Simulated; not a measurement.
# Li2SbMo3: one candidate of a structure search, part 4 of 4

Where does this trial cell of Li2SbMo3 go when cell and atoms are let free?

DFT PBE, scalar-relativistic, plane waves, PAW. The steps go on from the part before.

## Step 7: Second relaxation, mesh chosen anew

The input, input.yaml:

```yaml
crystal:
  lattice:
    - [5.0502028398, 0.0, 0.0]
    - [-2.5251014199, 4.3736039535, 0.0]
    - [0.0, 0.0, 4.7624434236]
  atoms:
    - { symbol: Li, position: [0.3333333333, 0.6666666667, 0.0] }
    - { symbol: Li, position: [0.6666666667, 0.3333333333, 0.0] }
    - { symbol: Sb, position: [0.0, 0.0, 0.0] }
    - { symbol: Mo, position: [0.5, 0.0, 0.5] }
    - { symbol: Mo, position: [0.5, 0.5, 0.5] }
    - { symbol: Mo, position: [0.0, 0.5, 0.5] }
basis:
  ecutwfc: 420
kpoints:
  mp_grid: { grid: [12, 12, 8] }
hamiltonian:
  xc: pbe
scf:
  occupations: { method: gaussian, width: 0.1 }
output:
  forces: true
  stress: true
  eigenvalues: true
relax:
  adjacent_minimum: "off"
  f_tol: 0.01
  max_steps: 80
  cell: { stress_tol: 0.05 }
```

On the command line:

```sh
$ dft run input.yaml --threads 1 --pin off --max-ram 2560MiB --backend cpu --events-out ev --progress --plain --runs-dir out
```

Standard output:

```text
Warning: RAYON_NUM_THREADS=1 ignored (pool sized by the plan → 1); use --threads N
Engine: dft, x86_64-unknown-linux-gnu
Pseudopotentials: kind: paw
Pseudopotential: Li, paw, valence charge 3, recommended cutoff 420 eV (normal), Li.paw
Pseudopotential: Sb, paw, valence charge 15, recommended cutoff 420 eV (normal), Sb.paw
Pseudopotential: Mo, paw, valence charge 14, recommended cutoff 420 eV (normal), Mo.paw
Functional definition: PBE
  parameter kappa = 0.804
  parameter beta = 0.06672455060314922
  exchange = pbe_x(kappa = kappa, mu = beta*pi^2/3)
  correlation = pbe_c(beta = beta)
Crystal: 6 atoms, lattice volume = 105.191 Å³
Basis set: ecut = 420 eV, 2097 PW (Γ), exchange–correlation on 72×72×64 points (8 copies of the dense FFT grid, shifted against one another)
Bands: 38, of which v1, the nominal top of the filled ones, is band 32 counted from 1 (31 counted from 0)
Symmetry: 24 space group operations
Space group: P6/mmm (ITA 191), of the structure as read, at distance tolerance 4.7e-5 Å
k-points: 95 of 1152
Non-local potential: Li, projectors of the file, l = 0: 3, l = 1: 2, l = 2: 1
Non-local potential: Sb, projectors of the file, l = 0: 2, l = 1: 2, l = 2: 2, l = 3: 2
Non-local potential: Mo, projectors of the file, l = 0: 3, l = 1: 2, l = 2: 2, l = 3: 1
PAW form: soft (Blöchl's): semilocal exchange-correlation on the pseudo side does not see the compensation charge
PAW one-centre angular grid: Li, 110 points (default); XC on 64 Gauss nodes
PAW one-centre angular grid: Sb, 590 points (default); XC on 64 Gauss nodes
PAW one-centre angular grid: Mo, 590 points (default); XC on 64 Gauss nodes
Initial density: superposition of atomic densities (neutral atoms: chi_scale 0, normalization atom), corrected by the library's trained network
Initial wavefunctions: pseudopotential atomic-orbital guess
Functional: x = pbe(κ = 0.804, μ = 0.2195149727645171), c = pbe(β = 0.06672455060314922)
SCF iter   1: F=—  HF=-21757.910844 eV  |F-HF|=—  |Δ(HF+E_count)|=         —  Δρ=7.28e-3  dr2=1.33e-1  ethr=1.77e-3  ⟨swp⟩=6.2  Hψ=13569  notcnv=0
preconditioner: auto → Kerker (q_TF=auto, 2.505 Å⁻¹)  [metal: Δε(μ)=0.009 eV  Ē_g=4.312 eV  σ=0.100 eV  W_gap=0.05  n_scr=26 (ndim 8)  ℏωp=18.1 eV  f_vac=0.000  D(μ)=5.15/eV (n_scr^D=46)]
SCF iter   2: F=—  HF=-21757.894457 eV  |F-HF|=—  |Δ(HF+E_count)|=   1.64e-2  Δρ=4.25e-3  dr2=4.96e-2  ethr=2.11e-4  ⟨swp⟩=1.0  Hψ=4371  notcnv=0  defer=3
SCF iter   3: F=—  HF=-21757.884070 eV  |F-HF|=—  |Δ(HF+E_count)|=   1.04e-2  Δρ=6.11e-4  dr2=7.01e-4  ethr=7.87e-5  ⟨swp⟩=2.0  Hψ=4534  notcnv=0  defer=6
SCF iter   4: F=—  HF=-21757.883920 eV  |F-HF|=—  |Δ(HF+E_count)|=   1.50e-4  Δρ=1.81e-4  dr2=6.54e-5  ethr=1.11e-6  ⟨swp⟩=2.0  Hψ=4614  notcnv=0  defer=6
SCF iter   5: F=—  HF=-21757.883910 eV  |F-HF|=—  |Δ(HF+E_count)|=   1.04e-5  Δρ=5.38e-5  dr2=6.06e-6  ethr=1.04e-7  ⟨swp⟩=2.0  Hψ=4641  notcnv=0  defer=20
SCF iter   6: F=—  HF=-21757.883909 eV  |F-HF|=—  |Δ(HF+E_count)|=   9.02e-7  Δρ=1.61e-5  dr2=4.95e-7  ethr=9.62e-9  ⟨swp⟩=2.0  Hψ=4664  notcnv=0  defer=22
SCF iter   7: F=-21757.883909 eV  HF=-21757.883909 eV  |F-HF|=1.43e-8  |Δ(HF+E_count)|=   5.37e-8  Δρ=4.51e-6  dr2=2.53e-8  ethr=1.59e-10  ⟨swp⟩=8.5  Hψ=14515  notcnv=0
SCF 1 converged in 7 iterations: F = -21757.883909 eV  dr2 = 2.53e-8
relax step   1: F+E_penalty+E_count = -21757.88390853 eV  Δ(F+E_penalty+E_count) = +0.000e0 eV  max|allowed force component| = 5.036e-18 eV/Å  Δτ_max = 0.0000 Å  P = -0.435 GPa  Ω = 105.191 Å³  (7 SCF iters, dr2 threshold 1.00e-7 eV, accepted)
Crystal: 6 atoms, lattice volume = 104.889 Å³
Basis set: ecut = 420 eV, 2099 PW (Γ), exchange–correlation on 72×72×64 points (8 copies of the dense FFT grid, shifted against one another)
Initial density: handed on by an earlier stage of this run
Initial wavefunctions: those handed on with the density
iter 1 solved again at ethr=1.05e-6 eV; its pass at ethr=3.10e-3 eV (dr2=6.62e-4 eV) is discarded
SCF iter   1: F=—  HF=-21757.886158 eV  |F-HF|=—  |Δ(HF+E_count)|=         —  Δρ=6.97e-4  dr2=6.77e-4  ethr=1.05e-6  ⟨swp⟩=2.1  Hψ=20012  notcnv=0
preconditioner: auto → Kerker (q_TF=auto, 2.506 Å⁻¹)  [metal: Δε(μ)=0.003 eV  Ē_g=4.368 eV  σ=0.100 eV  W_gap=0.02  n_scr=26 (ndim 8)  ℏωp=18.1 eV  f_vac=0.000  D(μ)=5.70/eV (n_scr^D=58)]
SCF iter   2: F=—  HF=-21757.886072 eV  |F-HF|=—  |Δ(HF+E_count)|=   8.68e-5  Δρ=3.93e-4  dr2=2.45e-4  ethr=1.05e-6  ⟨swp⟩=1.0  Hψ=3611  notcnv=0
SCF iter   3: F=—  HF=-21757.886022 eV  |F-HF|=—  |Δ(HF+E_count)|=   4.95e-5  Δρ=6.14e-5  dr2=6.84e-6  ethr=3.88e-7  ⟨swp⟩=2.0  Hψ=4624  notcnv=0
iter 4 did not close the SCF: its close was put off for the readings that it lacked (scf_convergence_deferred on its scf_iter line)
SCF iter   4: F=-21757.886021 eV  HF=-21757.886021 eV  |F-HF|=2.82e-7  |Δ(HF+E_count)|=   1.19e-6  Δρ=1.52e-5  dr2=5.41e-7  ethr=1.09e-8  ⟨swp⟩=2.1  Hψ=4845  notcnv=0
iter 5 did not close the SCF: its close was put off for the readings that it lacked (scf_convergence_deferred on its scf_iter line)
SCF iter   5: F=-21757.886021 eV  HF=-21757.886021 eV  |F-HF|=9.69e-9  |Δ(HF+E_count)|=   1.04e-7  Δρ=4.72e-6  dr2=2.85e-8  ethr=8.58e-10  ⟨swp⟩=2.0  Hψ=4794  notcnv=0
SCF iter   6: F=-21757.886021 eV  HF=-21757.886021 eV  |F-HF|=1.16e-9  |Δ(HF+E_count)|=   3.31e-9  Δρ=1.38e-6  dr2=2.30e-9  ethr=4.53e-11  ⟨swp⟩=2.1  Hψ=9651  notcnv=0
the search or the solves at the SCF's close seem to have found levels that the self-consistency loop had missed (the run counts 1). By its estimate they hold under 1e-12 electrons; where the run keeps them, the occupations were computed again with them
SCF 2 converged in 6 iterations: F = -21757.886021 eV  dr2 = 2.30e-9
relax step   2: F+E_penalty+E_count = -21757.88602075 eV  Δ(F+E_penalty+E_count) = -2.112e-3 eV  max|allowed force component| = 1.156e-18 eV/Å  Δτ_max = 0.0000 Å  P = +0.281 GPa  Ω = 104.889 Å³  energy of the carried Pulay correction = +6.856e-5 eV  (6 SCF iters, dr2 threshold 6.00e-7 eV, accepted)
Crystal: 6 atoms, lattice volume = 105.244 Å³
iter 1 solved again at ethr=9.71e-8 eV; its pass at ethr=3.10e-3 eV (dr2=6.12e-5 eV) is discarded
SCF iter   1: F=—  HF=-21757.886240 eV  |F-HF|=—  |Δ(HF+E_count)|=         —  Δρ=1.75e-4  dr2=7.06e-5  ethr=9.71e-8  ⟨swp⟩=2.2  Hψ=16471  notcnv=0
preconditioner: auto → Kerker (q_TF=auto, 2.505 Å⁻¹)  [metal: Δε(μ)=0.002 eV  Ē_g=4.354 eV  σ=0.100 eV  W_gap=0.01  n_scr=26 (ndim 8)  ℏωp=18.1 eV  f_vac=0.000  D(μ)=5.77/eV (n_scr^D=58)]
SCF iter   2: F=—  HF=-21757.886231 eV  |F-HF|=—  |Δ(HF+E_count)|=   9.04e-6  Δρ=1.06e-4  dr2=2.89e-5  ethr=9.71e-8  ⟨swp⟩=1.1  Hψ=3622  notcnv=0
SCF iter   3: F=—  HF=-21757.886223 eV  |F-HF|=—  |Δ(HF+E_count)|=   7.82e-6  Δρ=2.19e-5  dr2=1.48e-6  ethr=4.59e-8  ⟨swp⟩=2.0  Hψ=4774  notcnv=0
iter 4 did not close the SCF: its close was put off for the readings that it lacked (scf_convergence_deferred on its scf_iter line)
SCF iter   4: F=-21757.886222 eV  HF=-21757.886222 eV  |F-HF|=7.04e-8  |Δ(HF+E_count)|=   4.12e-7  Δρ=7.38e-6  dr2=1.14e-7  ethr=2.35e-9  ⟨swp⟩=2.0  Hψ=4779  notcnv=0
iter 5 did not close the SCF: its close was put off for the readings that it lacked (scf_convergence_deferred on its scf_iter line)
SCF iter   5: F=-21757.886222 eV  HF=-21757.886222 eV  |F-HF|=2.44e-9  |Δ(HF+E_count)|=   2.58e-8  Δρ=2.64e-6  dr2=1.06e-8  ethr=1.81e-10  ⟨swp⟩=2.0  Hψ=5232  notcnv=0
SCF iter   6: F=-21757.886222 eV  HF=-21757.886222 eV  |F-HF|=9.09e-11  |Δ(HF+E_count)|=  3.78e-10  Δρ=5.58e-7  dr2=4.72e-10  ethr=1.69e-11  ⟨swp⟩=1.9  Hψ=9135  notcnv=0
SCF 3 converged in 6 iterations: F = -21757.886222 eV  dr2 = 4.72e-10
relax step   3: F+E_penalty+E_count = -21757.88622227 eV  Δ(F+E_penalty+E_count) = -2.015e-4 eV  max|allowed force component| = 1.156e-18 eV/Å  Δτ_max = 0.0000 Å  P = -0.054 GPa  Ω = 105.244 Å³  energy of the carried Pulay correction = +2.472e-6 eV  (6 SCF iters, dr2 threshold 3.54e-7 eV, accepted)
Crystal: 6 atoms, lattice volume = 105.153 Å³
iter 1 solved again at ethr=1.56e-8 eV; its pass at ethr=3.10e-3 eV (dr2=9.84e-6 eV) is discarded
SCF iter   1: F=—  HF=-21757.886257 eV  |F-HF|=—  |Δ(HF+E_count)|=         —  Δρ=7.47e-5  dr2=1.18e-5  ethr=1.56e-8  ⟨swp⟩=3.6  Hψ=19001  notcnv=0
preconditioner: auto → Kerker (q_TF=auto, 2.505 Å⁻¹)  [metal: Δε(μ)=0.005 eV  Ē_g=4.356 eV  σ=0.100 eV  W_gap=0.03  n_scr=26 (ndim 8)  ℏωp=18.1 eV  f_vac=0.000  D(μ)=5.77/eV (n_scr^D=58)]
SCF iter   2: F=—  HF=-21757.886257 eV  |F-HF|=—  |Δ(HF+E_count)|=   2.33e-7  Δρ=4.60e-5  dr2=5.38e-6  ethr=1.56e-8  ⟨swp⟩=1.2  Hψ=3639  notcnv=0
SCF iter   3: F=—  HF=-21757.886255 eV  |F-HF|=—  |Δ(HF+E_count)|=   1.46e-6  Δρ=9.03e-6  dr2=1.51e-7  ethr=8.54e-9  ⟨swp⟩=2.0  Hψ=4775  notcnv=0
SCF iter   4: F=—  HF=-21757.886255 eV  |F-HF|=—  |Δ(HF+E_count)|=   3.97e-8  Δρ=2.76e-6  dr2=1.59e-8  ethr=2.40e-10  ⟨swp⟩=2.0  Hψ=4707  notcnv=0
iter 5 did not close the SCF: its close was put off for the readings that it lacked (scf_convergence_deferred on its scf_iter line)
SCF iter   5: F=-21757.886255 eV  HF=-21757.886255 eV  |F-HF|=9.82e-11  |Δ(HF+E_count)|=   2.38e-9  Δρ=8.18e-7  dr2=9.40e-10  ethr=2.52e-11  ⟨swp⟩=2.0  Hψ=4851  notcnv=0
SCF iter   6: F=-21757.886255 eV  HF=-21757.886255 eV  |F-HF|=7.28e-12  |Δ(HF+E_count)|=  7.28e-11  Δρ=1.57e-7  dr2=3.31e-11  ethr=1.49e-12  ⟨swp⟩=2.0  Hψ=10564  notcnv=0
SCF 4 converged in 6 iterations: F = -21757.886255 eV  dr2 = 3.31e-11
relax step   4: F+E_penalty+E_count = -21757.88625536 eV  Δ(F+E_penalty+E_count) = -3.310e-5 eV  max|allowed force component| = 2.313e-18 eV/Å  Δτ_max = 0.0000 Å  P = -0.000 GPa  Ω = 105.153 Å³  energy of the carried Pulay correction = +1.843e-5 eV  (6 SCF iters, dr2 threshold 1.07e-8 eV, accepted)
Basis set: ecut = 420 eV, 2099 PW (Γ), exchange–correlation on 72×72×72 points (8 copies of the dense FFT grid, shifted against one another)
Initial wavefunctions: pseudopotential atomic-orbital guess (no wavefunctions were taken with the density)
iter 1 solved again at ethr=1.26e-7 eV; its pass at ethr=3.10e-3 eV (dr2=7.97e-5 eV) is discarded
SCF iter   1: F=—  HF=-21757.886214 eV  |F-HF|=—  |Δ(HF+E_count)|=         —  Δρ=4.60e-5  dr2=6.14e-8  ethr=1.26e-7  ⟨swp⟩=3.5  Hψ=22462  notcnv=0
preconditioner: auto → Kerker (q_TF=auto, 2.505 Å⁻¹)  [metal: Δε(μ)=0.006 eV  Ē_g=4.356 eV  σ=0.100 eV  W_gap=0.03  n_scr=26 (ndim 8)  ℏωp=18.1 eV  f_vac=0.000  D(μ)=5.77/eV (n_scr^D=58)]
SCF iter   2: F=—  HF=-21757.886227 eV  |F-HF|=—  |Δ(HF+E_count)|=   1.31e-5  Δρ=2.33e-5  dr2=1.52e-8  ethr=9.75e-11  ⟨swp⟩=2.9  Hψ=7176  notcnv=0
SCF iter   3: F=—  HF=-21757.886230 eV  |F-HF|=—  |Δ(HF+E_count)|=   2.76e-6  Δρ=1.10e-6  dr2=9.83e-11  ethr=2.42e-11  ⟨swp⟩=1.2  Hψ=4058  notcnv=0
iter 4 did not close the SCF: its close was put off for the readings that it lacked (scf_convergence_deferred on its scf_iter line)
SCF iter   4: F=-21757.886230 eV  HF=-21757.886230 eV  |F-HF|=1.82e-11  |Δ(HF+E_count)|=   5.02e-9  Δρ=1.86e-7  dr2=1.51e-11  ethr=1.00e-12  ⟨swp⟩=1.5  Hψ=4578  notcnv=0
iter 5 did not close the SCF: its close was put off for the readings that it lacked (scf_convergence_deferred on its scf_iter line)
SCF iter   5: F=-21757.886230 eV  HF=-21757.886230 eV  |F-HF|=7.28e-12  |Δ(HF+E_count)|=  2.91e-11  Δρ=3.92e-8  dr2=1.34e-12  ethr=1.00e-12  ⟨swp⟩=1.0  Hψ=3610  notcnv=0
iter 6 did not close the SCF: its close was put off for the readings that it lacked (scf_convergence_deferred on its scf_iter line)
SCF iter   6: F=-21757.886230 eV  HF=-21757.886230 eV  |F-HF|=3.64e-12  |Δ(HF+E_count)|=    0.00e0  Δρ=1.23e-8  dr2=2.28e-13  ethr=1.00e-12  ⟨swp⟩=1.0  Hψ=3610  notcnv=0
iter 7 did not close the SCF: its close was put off for the readings that it lacked (scf_convergence_deferred on its scf_iter line)
SCF iter   7: F=-21757.886230 eV  HF=-21757.886230 eV  |F-HF|=0.00e0  |Δ(HF+E_count)|=  3.64e-12  Δρ=4.06e-9  dr2=3.18e-14  ethr=1.00e-12  ⟨swp⟩=1.0  Hψ=3610  notcnv=0
SCF iter   8: F=-21757.886230 eV  HF=-21757.886230 eV  |F-HF|=1.09e-11  |Δ(HF+E_count)|=  3.64e-12  Δρ=1.21e-9  dr2=3.05e-15  ethr=1.00e-12  ⟨swp⟩=1.6  Hψ=7723  notcnv=0
SCF 5 converged in 8 iterations: F = -21757.886230 eV  dr2 = 3.05e-15
relax step   5: F+E_penalty+E_count = -21757.88622981 eV  Δ(F+E_penalty+E_count) = +2.555e-5 eV  max|allowed force component| = 2.313e-18 eV/Å  Δτ_max = 0.0000 Å  P = +0.000 GPa  Ω = 105.153 Å³  stress off target by 1.86e-3 GPa  SCF on the basis re-selected at this cell (its energy is not comparable with the rows above)  (8 SCF iters)
basis re-selected at this cell: Δ(F+E_penalty+E_count) = +2.555e-5 eV, ΔP = +0.000 GPa vs the last step (what re-selecting the basis moved, of the pressure what is left beyond the Pulay correction that the steps carried, after the strain that the cell walked since its last selection, with what the two solves' SCF thresholds leave and, on support functions, any second-order correction that the steps lacked; it is no measure of the basis error at this ecutwfc). The dense FFT grid was sized anew with the basis: this SCF ran on 36×36×36 points, the steps before it on 36×36×32, so part of this shift can come from that change (see relax.cell in the input reference). This SCF's stress stands 1.86e-3 GPa from its target on what of the cell is left free (relax.cell.stress_tol is 5.00e-2 GPa) and its largest allowed force component is 2.31e-18 eV/Å (relax.f_tol is 1.00e-2 eV/Å): within both
SCF converged after 8 iterations
Free energy (F): -21757.886230 eV
Harris-Foulkes:  -21757.886230 eV  (|F-HF|=1.09e-11)
Internal energy: -21757.857385 eV  (E = F + TS)
E sigma→0 (E₀):  -21757.871808 eV
Entropy (-TS):   -0.028844 eV (-4.807 meV/atom)
Fermi energy:    12.658585 eV
--- Per-component energies (eV) ---
  E_band       = -733.681201
  E_kinetic    = 1579.257248
  E_local      = -5368.520803  (includes V_loc(G=0)·N_el)
  E_nonlocal   = 733.807055
  E_hartree    = 2043.142749
  E_xc         = -708.037014
  E_vxc        = -807.853950  (∫ρ·V_xc dr)
  E_paw        = -14224.738955  (= ΣΔE_a)
  E_vpaw       = -956.656377  (= ΣTr[D̂ρ^β])
  E_aug_tail   = 0.000129  (compensation charges beyond the density's cutoff)
  E_ewald      = -5812.767794
  E_smearing   = -0.028844  (= −TS)
  E_closure    = 0.000000  (closes the sum)
  Σ components = -21757.886230   (vs F -21757.886230, Δ=0.00e0)
--- Forces (eV/Å), atoms counted from 1 ---
  atom   1  Li    -0.00000000     0.00000000    -0.00000000
  atom   2  Li     0.00000000    -0.00000000     0.00000000
  atom   3  Sb     0.00000000     0.00000000    -0.00000000
  atom   4  Mo    -0.00000000    -0.00000000     0.00000000
  atom   5  Mo    -0.00000000    -0.00000000     0.00000000
  atom   6  Mo    -0.00000000    -0.00000000    -0.00000000
  max |Σ_I F_I| component: 8.67e-19 eV/Å
--- Stress (GPa, compression-positive) ---
       -0.000475      -0.000000       0.000000
        0.000000      -0.000475       0.000000
        0.000000       0.000000       0.001863
  P = ⅓ Tr σ = 0.0003 GPa (0.003 kbar)
--- Band table (eV; the first three rows and the last of 95) ---
  k-point 0: bands = ["-48.1316", "-47.7215", "-47.7215", "-32.7191", "-32.7014", "-23.5384", "-22.5822", "-22.5822", "-22.1958", "-21.8436", "-21.8436", "-21.3335", "-21.0666", "-21.0666", "-16.5117", "-16.4966", "-16.4966", "-16.4925", "-16.4925", "2.8346", "7.3694", "8.7027", "9.4442", "9.4442", "9.7330", "10.7182", "10.8761", "10.8761", "10.9055", "10.9055", "11.5696", "11.9321", "11.9321", "15.1412", "15.2807", "15.2807", "15.7576", "15.7576"]
  k-point 1: bands = ["-48.1316", "-47.7215", "-47.7215", "-32.7193", "-32.7014", "-23.5386", "-22.5822", "-22.5822", "-22.1956", "-21.8439", "-21.8439", "-21.3335", "-21.0666", "-21.0666", "-16.5116", "-16.4965", "-16.4965", "-16.4925", "-16.4925", "2.8970", "7.3610", "8.7175", "9.2874", "9.4506", "9.4506", "10.2120", "10.2120", "10.4347", "11.7266", "11.7266", "12.0649", "12.0649", "12.3856", "15.1337", "15.2795", "15.2795", "15.7518", "15.7518"]
  k-point 2: bands = ["-48.1316", "-47.7215", "-47.7215", "-32.7196", "-32.7013", "-23.5390", "-22.5822", "-22.5822", "-22.1951", "-21.8444", "-21.8444", "-21.3335", "-21.0666", "-21.0666", "-16.5112", "-16.4963", "-16.4963", "-16.4923", "-16.4923", "3.0621", "7.3308", "8.4151", "8.7538", "9.4650", "9.4650", "9.7135", "9.7135", "10.4500", "12.4606", "12.4606", "12.6760", "12.6760", "13.3711", "15.1159", "15.2715", "15.2715", "15.7422", "15.7422"]
  k-point 94: bands = ["-47.9304", "-47.9304", "-47.7222", "-32.7106", "-32.7106", "-22.6272", "-22.6272", "-22.2866", "-22.0222", "-22.0222", "-21.8462", "-21.7051", "-21.7051", "-21.4092", "-16.5107", "-16.4967", "-16.4967", "-16.4918", "-16.4918", "3.3969", "9.1329", "9.1329", "9.3361", "10.3770", "10.3770", "10.5954", "10.7942", "10.7942", "11.3421", "11.3421", "11.7598", "11.7598", "12.2589", "13.4404", "14.0731", "14.0731", "14.5700", "14.5740"]
--- Relaxed structure (4 steps of the walk, 4 accepted, 1 SCFs on fresh bases) ---
  F+E_penalty+E_count = -21757.88622981 eV   max|allowed force component| = 2.313e-18 eV/Å   (the final SCF, on the basis selected at the relaxed cell)
  cell:  # Å, volume = 105.1534 Å³
    - [5.03472982427569, 2.1977856299137117e-33, 0.0]
    - [-2.517364912137845, 4.3602039290139105, -4.282510922049733e-33]
    - [0.0, -4.6632516784737665e-33, 4.790051120587386]
  atoms:
    - { symbol: Li, position: [0.3333333333333333, 0.6666666666666667, 0.0] }
    - { symbol: Li, position: [0.6666666666666667, 0.3333333333333333, 0.0] }
    - { symbol: Sb, position: [9.699300107699525e-35, 1.6780815918874567e-35, 0.0] }
    - { symbol: Mo, position: [0.5, 2.847769444091471e-35, 0.5] }
    - { symbol: Mo, position: [0.5, 0.5, 0.5] }
    - { symbol: Mo, position: [2.673757784265146e-34, 0.5, 0.5] }
```

Wall time 71 s (1 thread of Intel Xeon Platinum 8488C (Sapphire Rapids), shared host); peak memory 0.65 GiB.

Step by step:

| step | energy from step 1 (eV/cell) | largest force component (eV/Å) | pressure (GPa) | volume (Å³) |
| --- | --- | --- | --- | --- |
| 1 | 0.0000 | 0.0000 | -0.43 | 105.19 |
| 2 | -0.0021 | 0.0000 | 0.28 | 104.89 |
| 3 | -0.0023 | 0.0000 | -0.05 | 105.24 |
| 4 | -0.0023 | 0.0000 | 0.00 | 105.15 |
| 5 | -0.0023 | 0.0000 | 0.00 | 105.15 |

Step 1 is the start. Step 5 repeats the geometry before it on a plane-wave basis chosen anew for that cell, so its energy need not be comparable with the rows above.

|  | before | after | change |
| --- | --- | --- | --- |
| a (Å) | 5.050 | 5.035 | -0.3 % |
| b (Å) | 5.050 | 5.035 | -0.3 % |
| c (Å) | 4.762 | 4.790 | +0.6 % |
| volume (Å³/atom) | 17.53 | 17.53 | 0.0 % |
| shortest distance (Å) | 2.525 | 2.517 | -0.3 % |
| space group (0.01 Å) | P6/mmm | P6/mmm | same |

Forces and stress were held to the start's 24 operations: a distortion of lower symmetry was not tested.

## Step 8: Outcome

The summary covers parts 1 to 4. Changes of volume or cell count from the first structure of part 1.

| quantity | value |
| --- | --- |
| symmetry at the end (tolerance 0.05 Å) | space group P6/mmm (No. 191) |
| conventional cell | a = 5.035 Å, b = 5.035 Å, c = 4.790 Å, α = 90.00°, β = 90.00°, γ = 120.00° |
| volume | 17.53 Å³/atom |
| energy over the elements | +0.68 eV/atom |
| gap on the mesh | none (metal) |

**Reading.** The space group P6/mmm (No. 191) is kept, and the volume per atom grows by 4.9 % from the first guess. With a positive formation energy it can't be a ground state. No finished test with a distortion of lower symmetry is shown, so the end may be a saddle point. The runs treat Sb without spin-orbit coupling. Other magnetic orders were not searched.
